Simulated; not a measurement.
**Ta2SiI2: properties of a relaxed candidate**

Aim: for this structure of Ta2SiI2, see whether it has a gap, which orbitals make up the states near it and how charge is shared.

Program: an electronic-structure code. Level of theory: DFT PBE, scalar-relativistic, plane waves, PAW. These are calculated values, not measurements.

3 further runs of the same task are left out: 1 that didn't finish, 2 set aside as unsound or not needed.

### Step 1. The system as given

The structure is tetragonal, space group P4/mmm (No. 123). Conventional cell: a = 3.822 Å, b = 3.822 Å, c = 9.104 Å, α = 90.00°, β = 90.00°, γ = 90.00°. Ta (site symmetry mmm) is surrounded by 4 Ta at 2.70 Å and 4 I at 2.97 Å. Si (site symmetry 4/mmm) has 8 I at 3.53 Å and 4 Si at 3.82 Å as nearest neighbours. I (site symmetry 4mm) has 4 Ta at 2.97 Å as nearest neighbours.

As a file:

```cif
data_structure
_symmetry_space_group_name_H-M 'P4/mmm'
_symmetry_Int_Tables_number 123
_cell_length_a 3.8223
_cell_length_b 3.8223
_cell_length_c 9.1036
_cell_angle_alpha 90.000
_cell_angle_beta 90.000
_cell_angle_gamma 90.000
_cell_volume 133.00
loop_
_atom_site_label
_atom_site_type_symbol
_atom_site_symmetry_multiplicity
_atom_site_Wyckoff_symbol
_atom_site_fract_x
_atom_site_fract_y
_atom_site_fract_z
_atom_site_occupancy
Ta1 Ta 2 e 0.00000 0.50000 0.50000 1
Si1 Si 1 a 0.00000 0.00000 0.00000 1
I1 I 2 h 0.50000 0.50000 0.25009 1
```

It is the end of an earlier relaxation with the same method, from a database cell with other species swapped in; it is a trial structure. At a tolerance of 0.05 Å it has space group P4/mmm (No. 123); it has 26.60 Å³/atom, an uncorrected energy of +0.89 eV/atom over the elements.

### Step 2. Static run: bands, density of states and charges

Input file input.yaml:

```yaml
crystal:
  lattice:
    - [3.8222691783, 0.0, 0.0]
    - [0.0, 3.8222691783, 0.0]
    - [0.0, 0.0, 9.1035566518]
  atoms:
    - { symbol: Ta, position: [0.0, 0.5, 0.5] }
    - { symbol: Ta, position: [0.5, 0.0, 0.5] }
    - { symbol: Si, position: [0.0, 0.0, 0.0] }
    - { symbol: I, position: [0.5, 0.5, 0.2500918199] }
    - { symbol: I, position: [0.5, 0.5, 0.7499081801] }
basis:
  ecutwfc: 420
kpoints:
  mp_grid: { grid: [10, 10, 4] }
  band_path:
    path:
      - [[0.0, 0.0, 0.0], [0.0, 0.5, 0.0], [0.5, 0.5, 0.0], [0.0, 0.0, 0.0], [0.0, 0.0, 0.5], [0.0, 0.5, 0.5], [0.5, 0.5, 0.5], [0.0, 0.0, 0.5]]
      - [[0.0, 0.5, 0.0], [0.0, 0.5, 0.5]]
      - [[0.5, 0.5, 0.0], [0.5, 0.5, 0.5]]
    npoints: 14
hamiltonian:
  xc: pbe
scf:
  occupations: { method: gaussian, width: 0.1 }
  n_extra_bands: 12
output:
  forces: true
  stress: true
  eigenvalues: true
  populations: true
  dos: { projected: true, de: 0.02, nscf_kmesh: { grid: [12, 12, 5] } }
  bader: true
  write_density: true
  write_potential: true
  elf: true
  volumetric_format: npy
```

The run is started by

```console
$ dft run input.yaml --threads 1 --pin off --max-ram 2560MiB --backend cpu --events-out ev --progress --plain --runs-dir out
```

Output, cut to the lines that bear on the results:

```text
Warning: RAYON_NUM_THREADS=1 ignored (pool sized by the plan → 1); use --threads N
scf.n_extra_bands = 12 over 32 filled bands (N_el = 64.0): the run solves 44 bands
[...]
Pseudopotentials: kind: paw
Pseudopotential: Ta, paw, valence charge 13, recommended cutoff 420 eV (normal), Ta.paw
Pseudopotential: Si, paw, valence charge 4, recommended cutoff 420 eV (normal), Si.paw
Pseudopotential: I, paw, valence charge 17, recommended cutoff 420 eV (normal), I.paw
Functional definition: PBE
[...]
Crystal: 5 atoms, lattice volume = 133.001 Å³
Basis set: ecut = 420 eV, 2623 PW (Γ), exchange–correlation on 54×54×128 points (8 copies of the dense FFT grid, shifted against one another)
Bands: 44, of which v1, the nominal top of the filled ones, is band 32 counted from 1 (31 counted from 0)
Symmetry: 16 space group operations
Space group: P4/mmm (ITA 123), of the structure as read, at distance tolerance 5.1e-5 Å
k-points: 63 of 400
[...]
SCF iter   1: F=—  HF=-35521.753664 eV  |F-HF|=—  |Δ(HF+E_count)|=         —  Δρ=7.48e-3  dr2=2.55e-1  ethr=1.77e-3  ⟨swp⟩=8.0  Hψ=13018  notcnv=0  defer=10
[...]
SCF iter   8: F=-35521.699481 eV  HF=-35521.699481 eV  |F-HF|=2.24e-9  |Δ(HF+E_count)|=   5.19e-8  Δρ=3.43e-6  dr2=3.97e-8  ethr=1.56e-10  ⟨swp⟩=15.6  Hψ=19474  notcnv=0
[...]
NSCF: frozen V_eff on 129 k-points
NSCF: frozen V_eff on 84 k-points
SCF converged after 8 iterations
Free energy (F): -35521.699481 eV
[...]
E sigma→0 (E₀):  -35521.688370 eV
Entropy (-TS):   -0.022221 eV (-4.444 meV/atom)
Fermi energy:    11.096662 eV
[...]
--- Forces (eV/Å), atoms counted from 1 ---
  atom   1  Ta     0.00000000    -0.00000000     0.00000000
  atom   2  Ta     0.00000000    -0.00000000     0.00000000
  atom   3  Si     0.00000000     0.00000000     0.00000000
  atom   4  I      0.00000000     0.00000000    -0.00034249
  atom   5  I     -0.00000000     0.00000000     0.00034249
[...]
--- Stress (GPa, compression-positive) ---
       -0.004479      -0.000000      -0.000000
       -0.000000      -0.004479       0.000000
       -0.000000       0.000000       0.016755
  P = ⅓ Tr σ = 0.0026 GPa (0.026 kbar)
--- Band table (eV; the first three rows and the last of 63) ---
[...]
--- Löwdin populations: 5 sites ---
  site symbol       q [e]
     0     Ta     12.9480
     1     Ta     12.9480
     2     Si      4.3881
     3      I     16.6615
     4      I     16.6615
  spilling = 0.006140 (of n_electrons = 64.000000)
--- Bader charges: 5 sites ---
  site symbol  charge [e]  shift [e]
     0     Ta      0.4772     0.0006
     1     Ta      0.4772     0.0006
     2     Si     -0.0602     0.0000
     3      I     -0.4471     0.0006
     4      I     -0.4471     0.0006
  estimated error of the sums over rays = 3.0e-4 e
```

Run time: 74 s. Hardware: 1 thread of Arm Neoverse V2, shared host; peak memory 0.7 GiB.

By site:

```
atom  Löwdin electrons  Bader charge (e)  Bader volume (Å³)
 Ta1             12.95             +0.48               18.7
 Ta2             12.95             +0.48               18.7
 Si3              4.39             -0.06               30.8
  I4             16.66             -0.45               32.4
  I5             16.66             -0.45               32.4
```

The Löwdin counts miss 0.39 of the 64 electrons, which the atomic orbitals do not span, so they are no charges.

From bands.tsv, the levels nearest the Fermi level at the path's corners, in eV from the Fermi level:

```
point  band 29  band 30  band 31  band 32  band 33  band 34  band 35  band 36
    Γ    -3.07    -2.55     0.25     0.27     0.48     0.48     1.94     1.94
    X    -1.70    -0.56    -0.30     0.15     0.56     0.60     1.26     1.32
    M    -2.79    -2.79    -0.97    -0.97     0.14     0.47     1.99     1.99
    Γ    -3.07    -2.55     0.25     0.27     0.48     0.48     1.94     1.94
    Z    -3.07    -2.90    -0.03     0.09     0.09     0.27     2.33     2.33
    R    -0.98    -0.64    -0.28     0.07     0.16     0.54     0.63     1.29
    A    -2.63    -2.63    -0.67    -0.61    -0.61     1.43     1.46     1.51
    Z    -3.07    -2.90    -0.03     0.09     0.09     0.27     2.33     2.33
    X    -1.70    -0.56    -0.30     0.15     0.56     0.60     1.26     1.32
    R    -0.98    -0.64    -0.28     0.07     0.16     0.54     0.63     1.29
    M    -2.79    -2.79    -0.97    -0.97     0.14     0.47     1.99     1.99
    A    -2.63    -2.63    -0.67    -0.61    -0.61     1.43     1.46     1.51
```

Counts of states by energy window (eV from the Fermi level), total and by projection:

```
from  to  total  Ta 6s  Ta 5d  Si 3s  Si 3p  I 5p
  -8  -7   1.55   0.06   0.07   0.80   0.05  0.53
  -7  -6   2.53   0.44   0.25   0.32   0.10  1.31
  -6  -5   3.95   0.17   0.62   0.29   0.17  2.60
  -5  -4   4.32   0.09   0.85   0.39   0.07  2.82
  -4  -3   2.05   0.08   0.57   0.01   0.02  1.33
  -3  -2   2.92   0.25   2.13   0.02   0.08  0.39
  -2  -1   2.29   0.10   1.70   0.01   0.19  0.21
  -1   0   4.24   0.12   1.92   0.02   1.68  0.20
   0   1   4.41   0.17   2.00   0.02   1.51  0.42
   1   2   3.90   0.15   2.09   0.01   0.89  0.47
   2   3   6.60   0.51   3.63   0.01   0.80  1.09
   3   4   3.06   0.35   1.76   0.00   0.17  0.26
```

The solved bands begin to run out at 4.6 eV, so nothing above is shown.

Below -8 eV lie 40 or so more states.

Density in a lattice plane of the grid's cell (edges 3.82 and 9.10 Å, at 0.500 of the third edge), which holds Ta and I.

Values in e/Å³, 12 rows by 6 columns:
```
 0.06  0.06  0.09  0.12  0.09  0.06
 0.05  0.16  0.69  1.66  0.69  0.16
 0.08  0.31  3.34 18.52  3.34  0.31
 0.13  0.25  0.73  1.61  0.73  0.25
 2.05  0.62  0.25  0.24  0.25  0.62
 3.09  3.08  0.30  0.19  0.30  3.08
 2.05  0.62  0.25  0.24  0.25  0.62
 0.13  0.25  0.73  1.61  0.73  0.25
 0.08  0.31  3.34 18.52  3.34  0.31
 0.05  0.16  0.69  1.66  0.69  0.16
 0.06  0.06  0.09  0.12  0.09  0.06
 0.07  0.06  0.04  0.02  0.04  0.06
```
Columns run along the first of these edges and rows up along the second, over one cell in 6 and 12 even steps from the bottom left corner. Atoms in the plane (fractional): Ta at (0.00, 0.50), I at (0.50, 0.25), I at (0.50, 0.75).

ELF in the same plane.

Values, 12 rows by 6 columns:
```
0.16 0.12 0.26 0.42 0.26 0.12
0.06 0.46 0.68 0.60 0.68 0.46
0.09 0.65 0.49 0.62 0.49 0.65
0.14 0.51 0.58 0.46 0.58 0.51
0.68 0.21 0.26 0.36 0.26 0.21
0.00 0.67 0.23 0.40 0.23 0.67
0.68 0.21 0.26 0.36 0.26 0.21
0.14 0.51 0.58 0.46 0.58 0.51
0.09 0.65 0.49 0.62 0.49 0.65
0.06 0.46 0.68 0.60 0.68 0.46
0.16 0.12 0.26 0.42 0.26 0.12
0.30 0.19 0.05 0.01 0.05 0.19
```
Columns run along the first of these edges and rows up along the second, over one cell in 6 and 12 even steps from the bottom left corner. Atoms in the plane (fractional): Ta at (0.00, 0.50), I at (0.50, 0.25), I at (0.50, 0.75).

Both are smooth fields of the valence electrons: close to the nuclei they are not physical.

The highest ELF values outside the cores: 0.86 in the shell around Si, 1.0 Å from Si; 0.69 beside I, off the lines to its neighbours, 1.2 Å from I; 0.63 between the atoms, 2.0 Å from Ta.

### Step 3. The same system, input altered

Input file input.yaml:

```yaml
crystal:
  lattice:
    - [3.8222691783, 0.0, 0.0]
    - [0.0, 3.8222691783, 0.0]
    - [0.0, 0.0, 9.1035566518]
  atoms:
    - { symbol: Ta, position: [0.0, 0.5, 0.5] }
    - { symbol: Ta, position: [0.5, 0.0, 0.5] }
    - { symbol: Si, position: [0.0, 0.0, 0.0] }
    - { symbol: I, position: [0.5, 0.5, 0.2500918199] }
    - { symbol: I, position: [0.5, 0.5, 0.7499081801] }
basis:
  ecutwfc: 420
kpoints:
  mp_grid: { grid: [10, 10, 4] }
hamiltonian:
  xc: pbe
scf:
  occupations: { method: gaussian, width: 0.1 }
  max_iter: 100
output:
  forces: true
  eigenvalues: true
  stress: true
accuracy: 2.5
```

The run is started by

```console
$ dft run input.yaml --threads 1 --pin off --max-ram 2560MiB --backend cpu --events-out ev --progress --plain --runs-dir out
```

Output:

```text
Error: YAML parse error: error: line 25 column 1: unknown variant `2.5`, expected one of low, medium, high
  --> <input>:25:1
   |
23 |   eigenvalues: true
24 |   stress: true
25 | accuracy: 2.5
   | ^ unknown variant `2.5`, expected one of low, medium, high
```

It took 0.02 s on 1 thread of Arm Neoverse V2, shared host; peak memory 0.021 GiB.

### Step 4. Why it ended so

Nothing was computed: the input was turned down at the start. Its message: «line 25 column 1: unknown variant `2.5`, expected one of low, medium, high»

The suspect setting: accuracy is 2.5. The key wants another kind of value (number, word, list or true/false) than the one typed.

What to do: delete accuracy (the default then holds).

### Step 5. Results

| quantity | value |
| --- | --- |
| gap | none (metal) |
| states at the Fermi level | 4.38 per eV per cell |
| Bader charges | Ta +0.48, Si -0.06, I -0.45 e |

What this shows: It comes out metallic. Of the projected weight within 0.25 eV of the Fermi level, the largest part is Si 3p (46 %) and Ta 5d (42 %). Charge transfer between the atoms is moderate (Bader charges up to 0.5 e). Spin-orbit coupling is left out, which matters for the bands of I, Ta.
